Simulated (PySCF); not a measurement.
# H6OP2Si2: NMR shifts at several levels of theory

Aim: compute the NMR shifts of H6OP2Si2 (`P[Si@@H]1O[SiH2]P1`) at several levels, and see how far they spread and what each costs.

The runs use PySCF 2.14.0, with density-fitted response routines of our own; the level of theory stands in each step. All values are computed, except where a source is named. Atoms count from 0, in the outputs and in this text.

## 1. The molecule as given

11 atoms, charge 0, multiplicity 1; geometry from: GFN2-xTB. The atoms were then displaced at random by about 0.01 Å, so the start is not that level's minimum.

Bonds of the start (Å): P0–Si1 2.25, Si1–O2 1.66, O2–Si3 1.61, Si3–P4 2.24, P4–Si1 2.28, P0–H5 1.35, P0–H6 1.40, Si1–H7 1.46, Si3–H8 1.43, Si3–H9 1.49, P4–H10 1.37.

## 2. Optimising the geometry at PBE0-D3(BJ)/def2-SVP

The job: settings as JSON, then the geometry in Å.

```
{"job": {"xc": "PBE0", "basis": "def2-SVP", "d3": "d3bj", "grid": 1, "shake": 0.01, "kind": "geom"}, "charge": 0, "multiplicity": 1}
P      2.397670    -0.118210    -0.272700
Si     0.375000     0.038340     0.709130
O     -0.574080    -1.183820     0.099350
Si    -1.818110    -0.464720    -0.624990
P     -1.116250     1.582780    -0.045790
H      2.888030    -0.960710     0.662900
H      2.886540     1.015240     0.381980
H      0.287140    -0.091720     2.159310
H     -1.785590    -0.828990    -2.005260
H     -3.032370    -0.865330     0.139040
H     -0.469860     1.851310    -1.218630
```

Run with:

```sh
$ OMP_NUM_THREADS=1 python probes_run.py task.json out
```

The driver reads the jobs from task.json and runs them one after another.

What it wrote:

```text
step   0  E = -1339.56197555  max force = 0.043213
step   1  E = -1339.57825804  max force = 0.008616
step   2  E = -1339.57905924  max force = 0.005093
step   3  E = -1339.57953500  max force = 0.001652
step   4  E = -1339.57960105  max force = 0.001368
step   5  E = -1339.57964551  max force = 0.000739
step   6  E = -1339.57965397  max force = 0.000353
optimisation converged
```

It took 38 s on 1 thread of Intel Xeon Platinum 8488C, shared host; peak memory 0.49 GiB.

Relaxation path:

```
step  energy from step 0 (eV)  largest force component (eV/Å)
   0                   0.0000                          2.2221
   1                  -0.4431                          0.4431
   2                  -0.4649                          0.2619
   3                  -0.4778                          0.0849
   4                  -0.4796                          0.0703
   5                  -0.4808                          0.0380
   6                  -0.4811                          0.0182
```

Close pairs (by a distance rule), those that changed most:

| bond | before (Å) | after (Å) | change (Å) |
| --- | --- | --- | --- |
| O2–Si3 | 1.609 | 1.693 | +0.084 |
| P0–H5 | 1.351 | 1.431 | +0.080 |
| P4–H10 | 1.366 | 1.433 | +0.067 |
| Si3–H8 | 1.428 | 1.490 | +0.062 |
| Si3–P4 | 2.241 | 2.288 | +0.047 |
| P0–H6 | 1.397 | 1.431 | +0.034 |
| Si1–H7 | 1.459 | 1.492 | +0.033 |
| Si1–O2 | 1.663 | 1.695 | +0.032 |

The next job starts from the end point, and lists it.

```csv
at the end point,value
point group (found at 0.08 Å tolerance),C1
"rotational constants (GHz, main isotopes)","3.291, 1.314, 1.086"
dipole moment (D),0.49
```

## 3. NMR shieldings: PBE0/6-31G*

The job: settings as JSON, then the geometry in Å.

```
{"job": {"kind": "nmr", "xc": "PBE0", "basis": "6-31G*", "pop": true}, "charge": 0, "multiplicity": 1}
P      2.388182     0.022381    -0.246437
Si     0.354184    -0.045132     0.727639
O     -0.576024    -1.330276     0.130539
Si    -1.841798    -0.498654    -0.625564
P     -1.056983     1.574462    -0.058862
H      2.972762    -0.897080     0.681390
H      2.754367     1.169039     0.528139
H      0.413987    -0.106602     2.217139
H     -1.901661    -0.759178    -2.091768
H     -3.150001    -0.832890     0.003940
H     -0.318664     1.677020    -1.282987
```

Level: GIAO PBE0/6-31G* NMR shielding, non-relativistic, gas phase.

What it wrote:

```text
coarse grid: 11304 points
cycle   1  E = -1339.9056123304  dE =  3.971e-01  |g| = 7.355e-01  |ddm| = 3.199e+00
cycle   2  E = -1339.6114278951  dE =  2.942e-01  |g| = 1.404e+00  |ddm| = 2.145e+00
cycle   3  E = -1340.0140364625  dE = -4.026e-01  |g| = 9.715e-02  |ddm| = 1.568e+00
cycle   4  E = -1340.0163828695  dE = -2.346e-03  |g| = 4.924e-02  |ddm| = 2.413e-01
cycle   5  E = -1340.0173214893  dE = -9.386e-04  |g| = 5.956e-03  |ddm| = 9.297e-02
cycle   6  E = -1340.0173347434  dE = -1.325e-05  |g| = 1.379e-03  |ddm| = 1.176e-02
cycle   7  E = -1340.0173354305  dE = -6.872e-07  |g| = 2.692e-04  |ddm| = 2.757e-03
final grid: 91144 points
cycle   8  E = -1339.9421131391  dE = -6.054e-06  |g| = 4.723e-03  |ddm| = 1.908e-02
cycle   9  E = -1339.9421083136  dE =  4.826e-06  |g| = 7.026e-03  |ddm| = 1.243e-02
cycle  10  E = -1339.9421182662  dE = -9.953e-06  |g| = 9.107e-04  |ddm| = 6.815e-03
cycle  11  E = -1339.9421185029  dE = -2.367e-07  |g| = 8.344e-05  |ddm| = 1.316e-03
cycle  12  E = -1339.9421185054  dE = -2.505e-09  |g| = 3.500e-05  |ddm| = 2.204e-04
cycle  13  E = -1339.9421185058  dE = -4.613e-10  |g| = 7.106e-06  |ddm| = 6.624e-05
converged SCF energy = -1339.9421185058

GIAO shielding tensors (ppm)
atom      isotropic    diamagn.    paramagn.     s11        s22        s33       span
  0 P      587.538     966.872    -379.334    539.693    600.245    622.677     82.984
  1 Si     354.586     879.685    -525.100    290.989    346.549    426.219    135.230
  2 O      248.882     391.740    -142.857    167.774    253.628    325.244    157.471
  3 Si     380.804     879.732    -498.928    318.341    361.995    462.077    143.736
  4 P      569.803     967.984    -398.182    425.547    598.503    685.358    259.811
  5 H       29.495      29.099       0.396     24.845     26.397     37.243     12.398
  6 H       30.377      29.532       0.845     25.838     28.105     37.187     11.349
  7 H       25.118      29.403      -4.285     22.056     24.002     29.296      7.241
  8 H       25.668      28.805      -3.138     22.787     23.538     30.678      7.891
  9 H       25.845      28.353      -2.508     22.461     24.023     31.050      8.589
 10 H       29.334      31.164      -1.831     25.654     28.187     34.161      8.507
```

Run time: 9.9 s. Hardware: 1 thread of Intel Xeon Platinum 8488C, shared host; peak memory 0.55 GiB.

Shifts follow as δ = σ(reference) − σ, with reference shieldings (ppm) from runs at the same level and on the same kind of geometry: 1H TMS 31.96, 29Si TMS 418.1, 17O H2O 324.2, 31P H3PO4 376.2. The references are single molecules in the gas phase, so shifts against H2O, NH3, PH3, H3PO4 or CFCl3 are not on the usual liquid scales and can be off by tens of ppm. Atoms listed in one row are averaged.

| atoms | environment | σ (ppm) | δ (ppm) |
| --- | --- | --- | --- |
| H7 | hydrogen on a silicon bonded to O, 2 P, in a 4-membered ring | 25.12 | 6.84 |
| H8 | hydrogen on a silicon bonded to O, P, in a 4-membered ring | 25.67 | 6.30 |
| H9 | hydrogen on a silicon bonded to O, P, in a 4-membered ring | 25.84 | 6.12 |
| H10 | hydrogen on a phosphorus bonded to 2 Si, in a 4-membered ring | 29.33 | 2.63 |
| H5, H6 | hydrogen on a phosphorus bonded to Si | 29.94 | 2.03 |
| P4 | phosphorus bonded to 2 Si, H, in a 4-membered ring | 569.8 | -193.6 |
| P0 | phosphorus bonded to Si, 2 H | 587.5 | -211.3 |
| Si1 | silicon bonded to O, 2 P, H, in a 4-membered ring | 354.6 | 63.5 |
| Si3 | silicon bonded to O, P, 2 H, in a 4-membered ring | 380.8 | 37.3 |
| O2 | oxygen bonded to 2 Si, in a 4-membered ring | 248.9 | 75.3 |

The run also stored atomic charges by several schemes (e):

```
atoms  Mulliken    IAO  Hirshfeld  ESP fit
   P0     -0.18  -0.10      -0.02    -0.34
  Si1      0.55   0.77       0.29     0.59
   O2     -0.66  -0.87      -0.32    -0.45
  Si3      0.59   0.81       0.34     0.55
   P4     -0.27  -0.26      -0.10    -0.40
```

Mayer bond orders: P0–Si1 0.93, Si1–O2 0.93, O2–Si3 0.93, Si3–P4 0.91, P4–Si1 0.92.

Ring of atoms Si1, O2, Si3, P4: NICS(0) -3.6, NICS(1) -1.1, NICS(1)zz 4.0 ppm (means of both faces). The ring holds saturated atoms, so no π current runs round it: these values come from its σ bonds, any local π bonds and neighbouring rings, and say nothing of aromaticity.

## 4. NMR shieldings: PBE0/6-311+G(2d,p)

Same as in step 3 but for these lines:

```diff
@@ -1,2 +1,2 @@
-{"job": {"kind": "nmr", "xc": "PBE0", "basis": "6-31G*", "pop": true}, "charge": 0, "multiplicity": 1}
+{"job": {"kind": "nmr", "xc": "PBE0", "basis": "6-311+G(2d,p)", "pop": true}, "charge": 0, "multiplicity": 1}
 P      2.388182     0.022381    -0.246437
```

With the program's defaults for keys left out, this is: GIAO PBE0/6-311+G(2d,p) NMR shielding, non-relativistic, gas phase.

What it wrote:

```text
coarse grid: 11304 points
cycle   1  E = -1339.9674259121  dE =  3.408e-01  |g| = 8.067e-01  |ddm| = 2.915e+00
cycle   2  E = -1339.6059299802  dE =  3.615e-01  |g| = 1.552e+00  |ddm| = 1.709e+00
cycle   3  E = -1340.0768754308  dE = -4.709e-01  |g| = 1.339e-01  |ddm| = 1.392e+00
cycle   4  E = -1340.0802533268  dE = -3.378e-03  |g| = 6.578e-02  |ddm| = 2.756e-01
cycle   5  E = -1340.0815194301  dE = -1.266e-03  |g| = 1.063e-02  |ddm| = 1.133e-01
cycle   6  E = -1340.0815444508  dE = -2.502e-05  |g| = 3.434e-03  |ddm| = 2.047e-02
cycle   7  E = -1340.0815479251  dE = -3.474e-06  |g| = 6.146e-04  |ddm| = 5.597e-03
final grid: 91144 points
cycle   8  E = -1340.0939882210  dE = -2.203e-05  |g| = 6.970e-03  |ddm| = 2.550e-02
cycle   9  E = -1340.0939763231  dE =  1.190e-05  |g| = 1.063e-02  |ddm| = 1.165e-02
cycle  10  E = -1340.0939958310  dE = -1.951e-05  |g| = 1.506e-03  |ddm| = 7.225e-03
cycle  11  E = -1340.0939962812  dE = -4.501e-07  |g| = 2.115e-04  |ddm| = 1.803e-03
cycle  12  E = -1340.0939962927  dE = -1.152e-08  |g| = 8.851e-05  |ddm| = 4.360e-04
cycle  13  E = -1340.0939962951  dE = -2.391e-09  |g| = 1.497e-05  |ddm| = 1.442e-04
cycle  14  E = -1340.0939962951  dE = -6.025e-11  |g| = 2.896e-06  |ddm| = 2.833e-05
converged SCF energy = -1340.0939962951

GIAO shielding tensors (ppm)
atom      isotropic    diamagn.    paramagn.     s11        s22        s33       span
  0 P      554.597     967.569    -412.972    504.794    577.076    581.921     77.127
  1 Si     305.751     877.387    -571.637    242.512    302.140    372.600    130.088
  2 O      224.302     388.327    -164.026    139.834    241.781    291.290    151.456
  3 Si     337.747     877.580    -539.833    289.769    308.796    414.675    124.906
  4 P      536.534     966.261    -429.727    390.402    568.913    650.288    259.886
  5 H       28.974      28.798       0.176     24.360     25.955     36.607     12.247
  6 H       29.763      28.947       0.816     25.265     27.617     36.407     11.142
  7 H       24.414      28.894      -4.480     21.548     23.445     28.250      6.702
  8 H       25.068      29.324      -4.256     22.405     22.909     29.890      7.485
  9 H       25.292      29.076      -3.784     22.045     23.604     30.227      8.182
 10 H       28.742      28.751      -0.009     25.362     27.627     33.236      7.874
```

Wall time 25 s (1 thread of Intel Xeon Platinum 8488C, shared host); peak memory 0.96 GiB.

This run: δ P4 -239.5, P0 -257.6, Si1 38.7, Si3 6.7, H7 7.10, H8 6.44 ppm.

## 5. NMR shieldings: PBE0/def2-SVP

Same as in step 4 but for these lines:

```diff
@@ -1,2 +1,2 @@
-{"job": {"kind": "nmr", "xc": "PBE0", "basis": "6-311+G(2d,p)", "pop": true}, "charge": 0, "multiplicity": 1}
+{"job": {"kind": "nmr", "xc": "PBE0", "basis": "def2-SVP", "pop": true}, "charge": 0, "multiplicity": 1}
 P      2.388182     0.022381    -0.246437
```

Method: GIAO PBE0/def2-SVP NMR shielding, non-relativistic, gas phase.

What it wrote:

```text
coarse grid: 11304 points
cycle   1  E = -1339.2981035060  dE =  3.494e-01  |g| = 7.352e-01  |ddm| = 3.257e+00
cycle   2  E = -1338.9878170839  dE =  3.103e-01  |g| = 1.429e+00  |ddm| = 1.983e+00
cycle   3  E = -1339.4046749215  dE = -4.169e-01  |g| = 9.644e-02  |ddm| = 1.453e+00
cycle   4  E = -1339.4067775428  dE = -2.103e-03  |g| = 5.329e-02  |ddm| = 2.421e-01
cycle   5  E = -1339.4078334827  dE = -1.056e-03  |g| = 5.959e-03  |ddm| = 9.538e-02
cycle   6  E = -1339.4078458099  dE = -1.233e-05  |g| = 1.760e-03  |ddm| = 1.159e-02
cycle   7  E = -1339.4078468783  dE = -1.068e-06  |g| = 3.262e-04  |ddm| = 3.189e-03
final grid: 91144 points
cycle   8  E = -1339.5670128407  dE = -7.894e-06  |g| = 5.740e-03  |ddm| = 2.416e-02
cycle   9  E = -1339.5670026796  dE =  1.016e-05  |g| = 9.331e-03  |ddm| = 1.360e-02
cycle  10  E = -1339.5670194565  dE = -1.678e-05  |g| = 8.467e-04  |ddm| = 7.967e-03
cycle  11  E = -1339.5670196699  dE = -2.134e-07  |g| = 1.015e-04  |ddm| = 1.444e-03
cycle  12  E = -1339.5670196736  dE = -3.709e-09  |g| = 3.832e-05  |ddm| = 2.379e-04
cycle  13  E = -1339.5670196742  dE = -5.630e-10  |g| = 8.196e-06  |ddm| = 7.340e-05
converged SCF energy = -1339.5670196742

GIAO shielding tensors (ppm)
atom      isotropic    diamagn.    paramagn.     s11        s22        s33       span
  0 P      613.444     965.516    -352.072    566.445    631.981    641.907     75.462
  1 Si     373.122     881.208    -508.087    312.336    370.859    436.170    123.834
  2 O      243.024     392.243    -149.219    147.539    261.674    319.859    172.319
  3 Si     403.745     879.750    -476.005    351.735    379.632    479.869    128.134
  4 P      592.249     966.915    -374.666    448.807    624.151    703.789    254.982
  5 H       29.108      28.779       0.330     24.503     25.939     36.883     12.380
  6 H       29.948      29.164       0.784     25.377     27.641     36.825     11.448
  7 H       24.702      29.728      -5.027     21.590     23.578     28.937      7.347
  8 H       25.330      28.922      -3.592     22.540     23.091     30.359      7.819
  9 H       25.495      28.450      -2.955     22.198     23.633     30.654      8.456
 10 H       28.872      31.170      -2.299     25.325     27.708     33.582      8.257
```

Run time: 10 s. Hardware: 1 thread of Intel Xeon Platinum 8488C, shared host; peak memory 0.6 GiB.

In short: δ P4 -206.4, P0 -227.6, Si1 34.1, Si3 3.4, H7 6.64, H8 6.01 ppm.

## 6. NMR shieldings: PBE0/def2-TZVP

Same as in step 5 but for these lines:

```diff
@@ -1,2 +1,2 @@
-{"job": {"kind": "nmr", "xc": "PBE0", "basis": "def2-SVP", "pop": true}, "charge": 0, "multiplicity": 1}
+{"job": {"kind": "nmr", "xc": "PBE0", "basis": "def2-TZVP", "pop": true}, "charge": 0, "multiplicity": 1}
 P      2.388182     0.022381    -0.246437
```

Level: GIAO PBE0/def2-TZVP NMR shielding, non-relativistic, gas phase.

What it wrote:

```text
coarse grid: 11304 points
cycle   1  E = -1339.9969652431  dE =  3.574e-01  |g| = 7.890e-01  |ddm| = 2.606e+00
cycle   2  E = -1339.6458317817  dE =  3.511e-01  |g| = 1.537e+00  |ddm| = 1.294e+00
cycle   3  E = -1340.1064441107  dE = -4.606e-01  |g| = 1.170e-01  |ddm| = 9.778e-01
cycle   4  E = -1340.1090891807  dE = -2.645e-03  |g| = 6.255e-02  |ddm| = 1.647e-01
cycle   5  E = -1340.1102646639  dE = -1.175e-03  |g| = 9.723e-03  |ddm| = 6.760e-02
cycle   6  E = -1340.1102865105  dE = -2.185e-05  |g| = 3.611e-03  |ddm| = 1.117e-02
cycle   7  E = -1340.1102904245  dE = -3.914e-06  |g| = 5.652e-04  |ddm| = 3.764e-03
final grid: 91144 points
cycle   8  E = -1340.1093028114  dE = -1.768e-05  |g| = 6.581e-03  |ddm| = 2.058e-02
cycle   9  E = -1340.1092934162  dE =  9.395e-06  |g| = 9.689e-03  |ddm| = 9.217e-03
cycle  10  E = -1340.1093095409  dE = -1.612e-05  |g| = 1.525e-03  |ddm| = 5.470e-03
cycle  11  E = -1340.1093099774  dE = -4.365e-07  |g| = 1.978e-04  |ddm| = 1.174e-03
cycle  12  E = -1340.1093099891  dE = -1.176e-08  |g| = 6.750e-05  |ddm| = 2.593e-04
cycle  13  E = -1340.1093099905  dE = -1.383e-09  |g| = 1.792e-05  |ddm| = 7.719e-05
cycle  14  E = -1340.1093099906  dE = -9.891e-11  |g| = 2.865e-06  |ddm| = 1.993e-05
converged SCF energy = -1340.1093099906

GIAO shielding tensors (ppm)
atom      isotropic    diamagn.    paramagn.     s11        s22        s33       span
  0 P      545.547     966.730    -421.183    494.628    565.306    576.708     82.080
  1 Si     295.000     878.034    -583.035    230.439    290.895    363.666    133.227
  2 O      218.224     388.143    -169.919    130.461    234.241    289.970    159.510
  3 Si     326.951     878.600    -551.649    277.994    297.970    404.888    126.895
  4 P      524.791     966.702    -441.911    373.987    559.504    640.882    266.895
  5 H       28.965      28.547       0.418     24.488     25.976     36.433     11.945
  6 H       29.720      28.895       0.825     25.321     27.639     36.200     10.879
  7 H       24.385      29.549      -5.164     21.583     23.450     28.121      6.538
  8 H       25.031      28.996      -3.965     22.395     22.876     29.821      7.426
  9 H       25.267      28.547      -3.280     22.040     23.599     30.162      8.122
 10 H       28.867      31.331      -2.464     25.564     27.800     33.238      7.674
```

Run time: 27 s. Hardware: 1 thread of Intel Xeon Platinum 8488C, shared host; peak memory 0.99 GiB.

This run: δ P4 -243.8, P0 -264.6, Si1 36.6, Si3 4.6, H7 7.10, H8 6.45 ppm.

## 7. NMR shieldings: PBE0/cc-pVDZ

Same as in step 6 but for these lines:

```diff
@@ -1,2 +1,2 @@
-{"job": {"kind": "nmr", "xc": "PBE0", "basis": "def2-TZVP", "pop": true}, "charge": 0, "multiplicity": 1}
+{"job": {"kind": "nmr", "xc": "PBE0", "basis": "cc-pVDZ", "pop": true}, "charge": 0, "multiplicity": 1}
 P      2.388182     0.022381    -0.246437
```

Method: GIAO PBE0/cc-pVDZ NMR shielding, non-relativistic, gas phase.

What it wrote:

```text
coarse grid: 11304 points
cycle   1  E = -1339.8879458310  dE =  4.347e-01  |g| = 7.416e-01  |ddm| = 5.724e+00
cycle   2  E = -1339.5621662518  dE =  3.258e-01  |g| = 1.458e+00  |ddm| = 2.783e+00
cycle   3  E = -1339.9960583310  dE = -4.339e-01  |g| = 1.000e-01  |ddm| = 1.800e+00
cycle   4  E = -1339.9983809972  dE = -2.323e-03  |g| = 5.438e-02  |ddm| = 3.697e-01
cycle   5  E = -1339.9995030839  dE = -1.122e-03  |g| = 6.801e-03  |ddm| = 1.520e-01
cycle   6  E = -1339.9995195492  dE = -1.647e-05  |g| = 1.925e-03  |ddm| = 2.074e-02
cycle   7  E = -1339.9995208505  dE = -1.301e-06  |g| = 3.600e-04  |ddm| = 5.728e-03
final grid: 91144 points
cycle   8  E = -1340.0186215450  dE = -4.664e-06  |g| = 4.872e-03  |ddm| = 3.756e-02
cycle   9  E = -1340.0186150734  dE =  6.472e-06  |g| = 7.641e-03  |ddm| = 1.928e-02
cycle  10  E = -1340.0186266168  dE = -1.154e-05  |g| = 8.677e-04  |ddm| = 1.052e-02
cycle  11  E = -1340.0186268334  dE = -2.166e-07  |g| = 9.499e-05  |ddm| = 2.069e-03
cycle  12  E = -1340.0186268368  dE = -3.430e-09  |g| = 3.229e-05  |ddm| = 3.327e-04
cycle  13  E = -1340.0186268372  dE = -3.815e-10  |g| = 7.102e-06  |ddm| = 9.593e-05
converged SCF energy = -1340.0186268372

GIAO shielding tensors (ppm)
atom      isotropic    diamagn.    paramagn.     s11        s22        s33       span
  0 P      608.948     967.629    -358.681    560.712    627.361    638.771     78.060
  1 Si     378.432     883.213    -504.781    316.691    374.082    444.524    127.833
  2 O      245.583     389.886    -144.304    153.841    263.027    319.880    166.039
  3 Si     406.263     881.559    -475.296    351.005    386.324    481.460    130.455
  4 P      586.183     969.103    -382.920    441.203    617.880    699.466    258.263
  5 H       29.082      28.655       0.427     24.468     25.897     36.882     12.413
  6 H       29.967      29.044       0.923     25.399     27.785     36.717     11.318
  7 H       24.520      29.841      -5.321     21.333     23.299     28.929      7.596
  8 H       25.191      29.135      -3.944     22.384     22.841     30.349      7.965
  9 H       25.387      28.670      -3.283     22.023     23.444     30.694      8.671
 10 H       28.807      31.142      -2.335     25.385     27.755     33.281      7.897
```

It took 11 s on 1 thread of Intel Xeon Platinum 8488C, shared host; peak memory 0.64 GiB.

Key values: δ P4 -196.8, P0 -219.6, Si1 40.2, Si3 12.3, H7 6.77, H8 6.10 ppm.

## 8. Nuclear shieldings: PBE0/cc-pVTZ

Same as in step 7 but for these lines:

```diff
@@ -1,2 +1,2 @@
-{"job": {"kind": "nmr", "xc": "PBE0", "basis": "cc-pVDZ", "pop": true}, "charge": 0, "multiplicity": 1}
+{"job": {"kind": "nmr", "xc": "PBE0", "basis": "cc-pVTZ", "pop": true}, "charge": 0, "multiplicity": 1}
 P      2.388182     0.022381    -0.246437
```

Method: GIAO PBE0/cc-pVTZ NMR shielding, non-relativistic, gas phase.

What it wrote:

```text
coarse grid: 11304 points
cycle   1  E = -1339.9832384136  dE =  3.766e-01  |g| = 7.896e-01  |ddm| = 5.609e+00
cycle   2  E = -1339.6327082064  dE =  3.505e-01  |g| = 1.540e+00  |ddm| = 2.391e+00
cycle   3  E = -1340.0934760729  dE = -4.608e-01  |g| = 1.152e-01  |ddm| = 1.629e+00
cycle   4  E = -1340.0960755806  dE = -2.600e-03  |g| = 6.250e-02  |ddm| = 2.894e-01
cycle   5  E = -1340.0973308382  dE = -1.255e-03  |g| = 9.123e-03  |ddm| = 1.218e-01
cycle   6  E = -1340.0973531948  dE = -2.236e-05  |g| = 3.462e-03  |ddm| = 1.981e-02
cycle   7  E = -1340.0973569888  dE = -3.794e-06  |g| = 5.583e-04  |ddm| = 6.729e-03
final grid: 91144 points
cycle   8  E = -1340.1135500366  dE = -2.237e-05  |g| = 6.485e-03  |ddm| = 4.488e-02
cycle   9  E = -1340.1135403567  dE =  9.680e-06  |g| = 9.836e-03  |ddm| = 1.839e-02
cycle  10  E = -1340.1135571988  dE = -1.684e-05  |g| = 1.350e-03  |ddm| = 1.115e-02
cycle  11  E = -1340.1135575868  dE = -3.880e-07  |g| = 1.852e-04  |ddm| = 2.033e-03
cycle  12  E = -1340.1135575977  dE = -1.088e-08  |g| = 6.734e-05  |ddm| = 4.541e-04
cycle  13  E = -1340.1135575992  dE = -1.485e-09  |g| = 1.540e-05  |ddm| = 1.424e-04
cycle  14  E = -1340.1135575992  dE = -7.731e-11  |g| = 2.926e-06  |ddm| = 3.097e-05
converged SCF energy = -1340.1135575992

GIAO shielding tensors (ppm)
atom      isotropic    diamagn.    paramagn.     s11        s22        s33       span
  0 P      574.519     969.157    -394.638    527.229    592.121    604.206     76.977
  1 Si     324.592     886.252    -561.660    261.438    317.985    394.353    132.915
  2 O      229.328     384.540    -155.212    138.438    246.887    302.659    164.221
  3 Si     353.603     885.270    -531.667    305.292    323.632    431.884    126.592
  4 P      553.295     970.263    -416.968    408.937    586.066    664.882    255.945
  5 H       28.975      28.821       0.153     24.427     25.937     36.560     12.133
  6 H       29.750      29.080       0.670     25.315     27.615     36.321     11.006
  7 H       24.388      29.881      -5.493     21.486     23.433     28.246      6.761
  8 H       25.040      29.126      -4.087     22.410     22.792     29.918      7.509
  9 H       25.272      28.548      -3.276     22.034     23.523     30.259      8.225
 10 H       28.794      31.657      -2.863     25.493     27.751     33.136      7.643
```

Run time: 33 s. Hardware: 1 thread of Intel Xeon Platinum 8488C, shared host; peak memory 1.1 GiB.

In short: δ P4 -233.5, P0 -254.8, Si1 35.4, Si3 6.4, H7 6.90, H8 6.25 ppm.

[end of part 1 of 2]
